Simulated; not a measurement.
One input on several machines: RPA on PBE0, C18H12 (acene series)

All times were clocked for whole runs of the program, start-up included, one run at a time with no other job on the machine: an Arm Neoverse N1 node (56 of its 64 cores, memory capped at 64 GiB); a node with four NVIDIA GB300 Max-Q cards and 144 Grace (Neoverse V2) cores; a node with four NVIDIA GB200 cards and 144 Grace (Neoverse V2) cores; a node with eight NVIDIA H100 80GB cards and 96 AMD EPYC 7R13 cores; an Intel Xeon 6975P-C node (Granite Rapids, 96 cores, 192 hardware threads, 360 GiB). Times and memory are rounded to two significant figures, and ratios are formed from the unrounded values. A row is a single run, so small differences between rows aren't established. System services beside the runs took up to 4 cores (rounded up). Runs with a thread on every core shared the cores with them. Precision is the program's default, which can work at lower precision in parts of a run. Card memory is the largest of readings taken every 0.4 s, so short peaks can be missed, and it isn't given for runs under about 3 s. It shows what a run took, which needn't be the least that it can run in: the program holds more work at once where threads and free memory allow. The program fits or factors the two-electron integrals of a Gaussian basis by default. It has two schemes, and a run can build a set of factors by either or by both: the log gives each set's size, with a bound on the integrals' error for one scheme and none for the other.

Commands are shown without the flags for output files and display.

| Property | Result |
| --- | --- |
| atoms | 30 |
| electrons | 120 |
| basis | def2-svp |
| basis functions | 312 |
| integral factors (in one run; the count can differ a little by machine) | 3239 (error up to 1.6e-3 eV) |

The input file:

```yaml
crystal:
  periodic: [false, false, false]
  atoms:
    - { symbol: C, position_ang: [0.0000, 0.7050, 0.0000] }
    - { symbol: H, position_ang: [-0.9439, 1.2500, 0.0000] }
    - { symbol: C, position_ang: [0.0000, -0.7050, 0.0000] }
    # ... 26 more atoms, left out here ...
    - { symbol: H, position_ang: [10.7127, -1.2500, 0.0000] }
basis:
  gaussian: { orbitals: def2-svp }
hamiltonian: { xc: pbe0 }
correlation: { method: rpa }
```

| machine share | command | wall time | stage clocks | of them the mean-field stage | outside them | CPU time | SCF iterations | threads | host memory (GiB) | fullest card (GiB) | remarks |
| --- | --- | --- | --- | --- | --- | --- | --- | --- | --- | --- | --- |
| 1 × GB200 | dft run input.yaml --backend cuda --devices 1 | 6.3 s | 5.6 s | 5.4 s | 0.70 s | 5.7 min | 35 | 144 | 1.7 | 4.7 | unrestricted follow-up |
| 1 × GB300 | dft run input.yaml --backend cuda --devices 1 | 12 s | 10 s | 9.7 s | 1.8 s | 5.8 min | 35 | 144 | 1.8 | 6.0 | unrestricted follow-up |
| 56 threads, Neoverse N1 | taskset -c 8-63 dft run input.yaml --backend cpu --max-ram 64GiB | 14 s | 14 s | 11 s | 0.17 s | 9.9 min | 35 | 56 | 2.2 |  | unrestricted follow-up |
| 96 threads, Xeon 6975P-C | dft run input.yaml --threads 96 --backend cpu | 5.4 s | 5.3 s | 4.5 s | 0.14 s | 6.8 min | 35 | 96 | 2.4 |  | unrestricted follow-up; workers unbound |

The stage clocks are the program's own, summed: the mean-field stage and the correlated steps. The mean-field stage is one clock over all work up to the reference state: integrals, SCF, tests for a lower state where a run makes them, the wait for a card to open. The correlated steps include the solver's set-up. Outside lie the rest of start-up and exit.

SCF iterations count the mean-field evaluations that the program logged over all starts and steps, those after a first convergence included. Correlated methods freeze the cores.

«unrestricted follow-up»: the restricted mean field was unstable, and the run also converged an unrestricted one, which adds iterations and time; MP2 and CCSD(T) stand on the restricted one. A row without this remark may not have been tested. «workers unbound»: the program didn't bind its workers to cores in this run.

The logs of these runs don't tell the arithmetic, which the program chooses by machine, so the machines needn't compute or store alike.

The runs on cards also kept host threads busy (see the CPU time), so differences between cards can come from their hosts too.

Among these rows the slowest by wall time (56 threads, Neoverse N1) takes 2.6 times as long as the fastest (96 threads, Xeon 6975P-C). Up to 15 % of a wall time lies outside the stage clocks (1 × GB300), so the wall times show the speed at the clocked work only in part. On the stage clocks alone the slowest (56 threads, Neoverse N1) takes 2.6 times as long as the fastest (96 threads, Xeon 6975P-C). In 4 of these rows the mean-field stage takes more than half of the clocked time, so the order isn't that of the correlated steps alone.

The gap on the stage clocks between 1 × GB300 and 1 × GB200 (10 s against 5.6 s) wasn't traced.

Question: How long does the same input take on 1 × H100 (the program's choice) (dft run input.yaml --backend cuda)?

Answer: 4.2 s, in 35 SCF iterations, 0.66 times the time on 1 × GB200; peak host memory 1.6 GiB, 4.4 GiB on the fullest card. Of the wall time 3.1 s is on the stage clocks and 1.1 s outside. On the stage clocks alone it is 0.54 times that on 1 × GB200 (3.1 s against 5.6 s). The mean-field stage takes 2.6 s, the correlated steps 0.46 s (against 0.25 s). The mean-field stage holds the wait for the card to open, which has no clock of its own, so a stage this short says little about the card's speed. Remarks: unrestricted follow-up.
